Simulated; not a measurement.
**Molecular dynamics of HfMg$_{12}$Cl$_{4}$O$_{12}$**

The input (input.yaml):

```yaml
accuracy: low
crystal:
  lattice:
    - [5.976467, 0.0, 0.0]
    - [2.988233, 5.175772, 0.0]
    - [0.0, 0.0, 20.099706]
  atoms:
    - { symbol: Mg, position: [0.0, 0.0, 0.049752] }
    - { symbol: O, position: [0.3333333, 0.8333333, 0.1104464] }
    - { symbol: Mg, position: [0.0, 0.5, 0.049752] }
    - { symbol: O, position: [0.3333333, 0.3333333, 0.1104464] }
    - { symbol: Mg, position: [0.5, 0.0, 0.049752] }
    - { symbol: O, position: [0.8333333, 0.8333333, 0.1104464] }
    - { symbol: Mg, position: [0.5, 0.5, 0.049752] }
    - { symbol: O, position: [0.8333333, 0.3333333, 0.1104464] }
    - { symbol: Mg, position: [0.66604667, 0.6662836, 0.17768902] }
    - { symbol: O, position: [-0.0002694, 0.50280693, 0.22965167] }
    - { symbol: Mg, position: [0.66571246, 0.16915323, 0.17656748] }
    - { symbol: O, position: [-0.00336336, 0.00045311, 0.23028067] }
    - { symbol: Mg, position: [0.16712518, 0.66654867, 0.17741034] }
    - { symbol: O, position: [0.49858698, 0.49833415, 0.23132991] }
    - { symbol: Mg, position: [0.16427622, 0.16901557, 0.17788007] }
    - { symbol: O, position: [0.50078589, 0.00315786, 0.22997995] }
    - { symbol: Mg, position: [0.33828577, 0.32225361, 0.30181632] }
    - { symbol: O, position: [0.67160766, 0.16395107, 0.35500489] }
    - { symbol: Mg, position: [0.33547315, 0.84091719, 0.29889651] }
    - { symbol: O, position: [0.66757893, 0.6755423, 0.34354032] }
    - { symbol: Mg, position: [0.82975503, 0.33743726, 0.30159239] }
    - { symbol: O, position: [0.16224314, 0.16832678, 0.34592755] }
    - { symbol: Mg, position: [0.82758229, 0.83993021, 0.29676358] }
    - { symbol: O, position: [0.16706145, 0.66865541, 0.34354132] }
    - { symbol: Hf, position: [0.72582995, 0.14044166, 0.45164492] }
    - { symbol: Cl, position: [1.12951421, -0.27791483, 0.42684859] }
    - { symbol: Cl, position: [0.71983663, 0.51482752, 0.48415089] }
    - { symbol: Cl, position: [0.36377138, 0.16259436, 0.49854671] }
    - { symbol: Cl, position: [1.00403476, -0.12000713, 0.54443714] }
basis:
  ecutwfc: 420.0
kpoints:
  mp_grid: { grid: [2, 2, 1] }
hamiltonian:
  xc: pbesol
  pseudopotentials: { kind: paw, paw: { folder: soft_1 } }
scf:
  occupations: { method: fermi_dirac, width: 0.05 }
  lower_state_search: "off"
md:
  timestep: 1.5
  n_steps: 50
  ensemble: nvt_nose_hoover
  temperature: 300.0
  initial_velocities: maxwell_boltzmann
  seed: 199618
  nose_hoover: { tau: 50.0, chain_length: 1 }
  constraints: [{ sites: [0, 1, 2, 3, 4, 5, 6, 7] }]
```

Command:

```bash
$ dft run input.yaml --threads 2 --pin off --max-ram 5120MiB --backend cpu --events-out ev --progress --plain --runs-dir out
```

It starts from a relaxed structure.

Output, in part (step lines):

```
md step     0: t =     0.00 fs  T =   300.0 K  F+E_penalty+E_count = -49544.55854381 eV  E_kin = 0.814338 eV  conserved = -49543.74420582 eV  (29 SCF iters)
md step     1: t =     1.50 fs  T =   296.4 K  F+E_penalty+E_count = -49544.54876529 eV  E_kin = 0.804647 eV  conserved = -49543.74412061 eV  (14 SCF iters)
md step     2: t =     3.00 fs  T =   285.7 K  F+E_penalty+E_count = -49544.51946553 eV  E_kin = 0.775542 eV  conserved = -49543.74394863 eV  (14 SCF iters)
md step     3: t =     4.50 fs  T =   268.8 K  F+E_penalty+E_count = -49544.47325624 eV  E_kin = 0.729663 eV  conserved = -49543.74370769 eV  (14 SCF iters)
md step     4: t =     6.00 fs  T =   247.1 K  F+E_penalty+E_count = -49544.41388211 eV  E_kin = 0.670795 eV  conserved = -49543.74341780 eV  (14 SCF iters)
md step     5: t =     7.50 fs  T =   222.3 K  F+E_penalty+E_count = -49544.34588810 eV  E_kin = 0.603515 eV  conserved = -49543.74310154 eV  (7 SCF iters)
md step     6: t =     9.00 fs  T =   196.3 K  F+E_penalty+E_count = -49544.27425360 eV  E_kin = 0.532819 eV  conserved = -49543.74278177 eV  (4 SCF iters)
md step     7: t =    10.50 fs  T =   170.8 K  F+E_penalty+E_count = -49544.20401189 eV  E_kin = 0.463727 eV  conserved = -49543.74248233 eV  (3 SCF iters)
md step     8: t =    12.00 fs  T =   147.7 K  F+E_penalty+E_count = -49544.13987567 eV  E_kin = 0.400918 eV  conserved = -49543.74222583 eV  (4 SCF iters)
md step     9: t =    13.50 fs  T =   128.3 K  F+E_penalty+E_count = -49544.08589121 eV  E_kin = 0.348397 eV  conserved = -49543.74203071 eV  (3 SCF iters)
md step    10: t =    15.00 fs  T =   113.9 K  F+E_penalty+E_count = -49544.04514711 eV  E_kin = 0.309225 eV  conserved = -49543.74191030 eV  (13 SCF iters)
md step    11: t =    16.50 fs  T =   105.1 K  F+E_penalty+E_count = -49544.01956232 eV  E_kin = 0.285323 eV  conserved = -49543.74187158 eV  (6 SCF iters)
md step    12: t =    18.00 fs  T =   102.2 K  F+E_penalty+E_count = -49544.00977294 eV  E_kin = 0.277375 eV  conserved = -49543.74191495 eV  (5 SCF iters)
md step    13: t =    19.50 fs  T =   104.9 K  F+E_penalty+E_count = -49544.01512780 eV  E_kin = 0.284830 eV  conserved = -49543.74203336 eV  (5 SCF iters)
md step    14: t =    21.00 fs  T =   112.7 K  F+E_penalty+E_count = -49544.03379187 eV  E_kin = 0.305992 eV  conserved = -49543.74221318 eV  (4 SCF iters)
md step    15: t =    22.50 fs  T =   124.6 K  F+E_penalty+E_count = -49544.06294612 eV  E_kin = 0.338206 eV  conserved = -49543.74243564 eV  (4 SCF iters)
md step    16: t =    24.00 fs  T =   139.3 K  F+E_penalty+E_count = -49544.09906475 eV  E_kin = 0.378105 eV  conserved = -49543.74267987 eV  (4 SCF iters)
md step    17: t =    25.50 fs  T =   155.4 K  F+E_penalty+E_count = -49544.13824360 eV  E_kin = 0.421920 eV  conserved = -49543.74292387 eV  (3 SCF iters)
md step    18: t =    27.00 fs  T =   171.6 K  F+E_penalty+E_count = -49544.17655295 eV  E_kin = 0.465808 eV  conserved = -49543.74314363 eV  (6 SCF iters)
md step    19: t =    28.50 fs  T =   186.5 K  F+E_penalty+E_count = -49544.21038312 eV  E_kin = 0.506186 eV  conserved = -49543.74331949 eV  (5 SCF iters)
md step    20: t =    30.00 fs  T =   198.9 K  F+E_penalty+E_count = -49544.23675372 eV  E_kin = 0.540031 eV  conserved = -49543.74343798 eV  (15 SCF iters)
md step    21: t =    31.50 fs  T =   208.2 K  F+E_penalty+E_count = -49544.25355591 eV  E_kin = 0.565137 eV  conserved = -49543.74349004 eV  (5 SCF iters)
md step    22: t =    33.00 fs  T =   213.8 K  F+E_penalty+E_count = -49544.25969975 eV  E_kin = 0.580274 eV  conserved = -49543.74347435 eV  (4 SCF iters)
md step    23: t =    34.50 fs  T =   215.6 K  F+E_penalty+E_count = -49544.25514456 eV  E_kin = 0.585232 eV  conserved = -49543.74339809 eV  (5 SCF iters)
md step    24: t =    36.00 fs  T =   213.9 K  F+E_penalty+E_count = -49544.24080370 eV  E_kin = 0.580751 eV  conserved = -49543.74327638 eV  (5 SCF iters)
md step    25: t =    37.50 fs  T =   209.4 K  F+E_penalty+E_count = -49544.21833677 eV  E_kin = 0.568327 eV  conserved = -49543.74312805 eV  (6 SCF iters)
md step    26: t =    39.00 fs  T =   202.6 K  F+E_penalty+E_count = -49544.18986480 eV  E_kin = 0.549944 eV  conserved = -49543.74297204 eV  (5 SCF iters)
md step    27: t =    40.50 fs  T =   194.4 K  F+E_penalty+E_count = -49544.15766458 eV  E_kin = 0.527779 eV  conserved = -49543.74282568 eV  (4 SCF iters)
md step    28: t =    42.00 fs  T =   185.6 K  F+E_penalty+E_count = -49544.12390122 eV  E_kin = 0.503935 eV  conserved = -49543.74269995 eV  (5 SCF iters)
md step    29: t =    43.50 fs  T =   176.9 K  F+E_penalty+E_count = -49544.09044817 eV  E_kin = 0.480262 eV  conserved = -49543.74259871 eV  (5 SCF iters)
md step    30: t =    45.00 fs  T =   168.8 K  F+E_penalty+E_count = -49544.05881032 eV  E_kin = 0.458280 eV  conserved = -49543.74251980 eV  (15 SCF iters)
md step    31: t =    46.50 fs  T =   161.8 K  F+E_penalty+E_count = -49544.03013261 eV  E_kin = 0.439174 eV  conserved = -49543.74245865 eV  (4 SCF iters)
md step    32: t =    48.00 fs  T =   156.1 K  F+E_penalty+E_count = -49544.00525201 eV  E_kin = 0.423843 eV  conserved = -49543.74241145 eV  (5 SCF iters)
md step    33: t =    49.50 fs  T =   152.1 K  F+E_penalty+E_count = -49543.98474293 eV  E_kin = 0.412943 eV  conserved = -49543.74237726 eV  (6 SCF iters)
md step    34: t =    51.00 fs  T =   149.9 K  F+E_penalty+E_count = -49543.96892639 eV  E_kin = 0.406888 eV  conserved = -49543.74235907 eV  (4 SCF iters)
md step    35: t =    52.50 fs  T =   149.5 K  F+E_penalty+E_count = -49543.95783510 eV  E_kin = 0.405820 eV  conserved = -49543.74236055 eV  (5 SCF iters)
md step    36: t =    54.00 fs  T =   150.9 K  F+E_penalty+E_count = -49543.95115997 eV  E_kin = 0.409547 eV  conserved = -49543.74238399 eV  (4 SCF iters)
md step    37: t =    55.50 fs  T =   153.8 K  F+E_penalty+E_count = -49543.94822146 eV  E_kin = 0.417511 eV  conserved = -49543.74242675 eV  (6 SCF iters)
md step    38: t =    57.00 fs  T =   158.0 K  F+E_penalty+E_count = -49543.94800314 eV  E_kin = 0.428809 eV  conserved = -49543.74248013 eV  (6 SCF iters)
md step    39: t =    58.50 fs  T =   162.9 K  F+E_penalty+E_count = -49543.94926559 eV  E_kin = 0.442299 eV  conserved = -49543.74253242 eV  (4 SCF iters)
md step    40: t =    60.00 fs  T =   168.3 K  F+E_penalty+E_count = -49543.95072601 eV  E_kin = 0.456764 eV  conserved = -49543.74257132 eV  (14 SCF iters)
md step    41: t =    61.50 fs  T =   173.6 K  F+E_penalty+E_count = -49543.95126199 eV  E_kin = 0.471114 eV  conserved = -49543.74258595 eV  (6 SCF iters)
md step    42: t =    63.00 fs  T =   178.5 K  F+E_penalty+E_count = -49543.95008707 eV  E_kin = 0.484560 eV  conserved = -49543.74256961 eV  (5 SCF iters)
md step    43: t =    64.50 fs  T =   183.0 K  F+E_penalty+E_count = -49543.94685595 eV  E_kin = 0.496730 eV  conserved = -49543.74252311 eV  (5 SCF iters)
md step    44: t =    66.00 fs  T =   187.0 K  F+E_penalty+E_count = -49543.94167931 eV  E_kin = 0.507694 eV  conserved = -49543.74245196 eV  (5 SCF iters)
md step    45: t =    67.50 fs  T =   190.8 K  F+E_penalty+E_count = -49543.93505187 eV  E_kin = 0.517909 eV  conserved = -49543.74236501 eV  (4 SCF iters)
md step    46: t =    69.00 fs  T =   194.5 K  F+E_penalty+E_count = -49543.92771498 eV  E_kin = 0.528094 eV  conserved = -49543.74227442 eV  (4 SCF iters)
md step    47: t =    70.50 fs  T =   198.6 K  F+E_penalty+E_count = -49543.92048396 eV  E_kin = 0.539068 eV  conserved = -49543.74219165 eV  (6 SCF iters)
md step    48: t =    72.00 fs  T =   203.2 K  F+E_penalty+E_count = -49543.91406878 eV  E_kin = 0.551569 eV  conserved = -49543.74212694 eV  (4 SCF iters)
md step    49: t =    73.50 fs  T =   208.5 K  F+E_penalty+E_count = -49543.90891555 eV  E_kin = 0.566098 eV  conserved = -49543.74208821 eV  (4 SCF iters)
md step    50: t =    75.00 fs  T =   214.7 K  F+E_penalty+E_count = -49543.90508784 eV  E_kin = 0.582788 eV  conserved = -49543.74207754 eV  (15 SCF iters)
```

All steps were run. The conserved energy stayed within 0.081 meV per atom of its start (net change 0.073 meV per atom), so the integration is sound. The mean temperature of the second half is 41 % below the set value. A run of 0.075 ps of so small a system gives no equilibrium averages. Limits of this set-up: coarse k mesh, thin slab, slab without dipole correction, no dispersion correction for a molecule that may bind weakly, PAW files made for another functional, low accuracy level.

Mean squared displacements from the first frame to the last: Mg 0.01 Å², O 0.01 Å², Hf 0.05 Å², Cl 0.03 Å².

Last frame:

```xyz
29
Lattice="5.9765 0.0000 0.0000 2.9882 5.1758 0.0000 0.0000 0.0000 20.0997" Properties=species:S:1:pos:R:3
Mg 0.000 0.000 1.000
O 4.482 4.313 2.220
Mg 1.494 2.588 1.000
O 2.988 1.725 2.220
Mg 2.988 0.000 1.000
O 7.471 4.313 2.220
Mg 4.482 2.588 1.000
O 5.976 1.725 2.220
Mg 5.937 3.479 3.558
O 1.422 2.571 4.614
Mg 4.439 0.916 3.548
O -0.049 0.066 4.625
Mg 2.975 3.481 3.592
O 4.486 2.521 4.665
Mg 1.496 0.886 3.600
O 3.026 0.058 4.644
Mg 3.092 1.696 6.136
O 4.547 0.801 7.254
Mg 4.528 4.258 6.008
O 6.007 3.427 6.871
Mg 6.020 1.668 6.208
O 1.576 0.834 7.002
Mg 7.462 4.374 5.942
O 3.041 3.424 6.979
Hf 4.808 0.728 9.291
Cl 6.063 -1.452 8.624
Cl 5.801 2.775 9.552
Cl 2.614 0.800 9.950
Cl 5.827 -0.613 11.045
```

Run time: 11 min on 2 threads of Intel(R) Xeon(R) Platinum 8259CL CPU @ 2.50GHz (Skylake/Cascade Lake), on a shared host, peak memory 1.6 GiB.
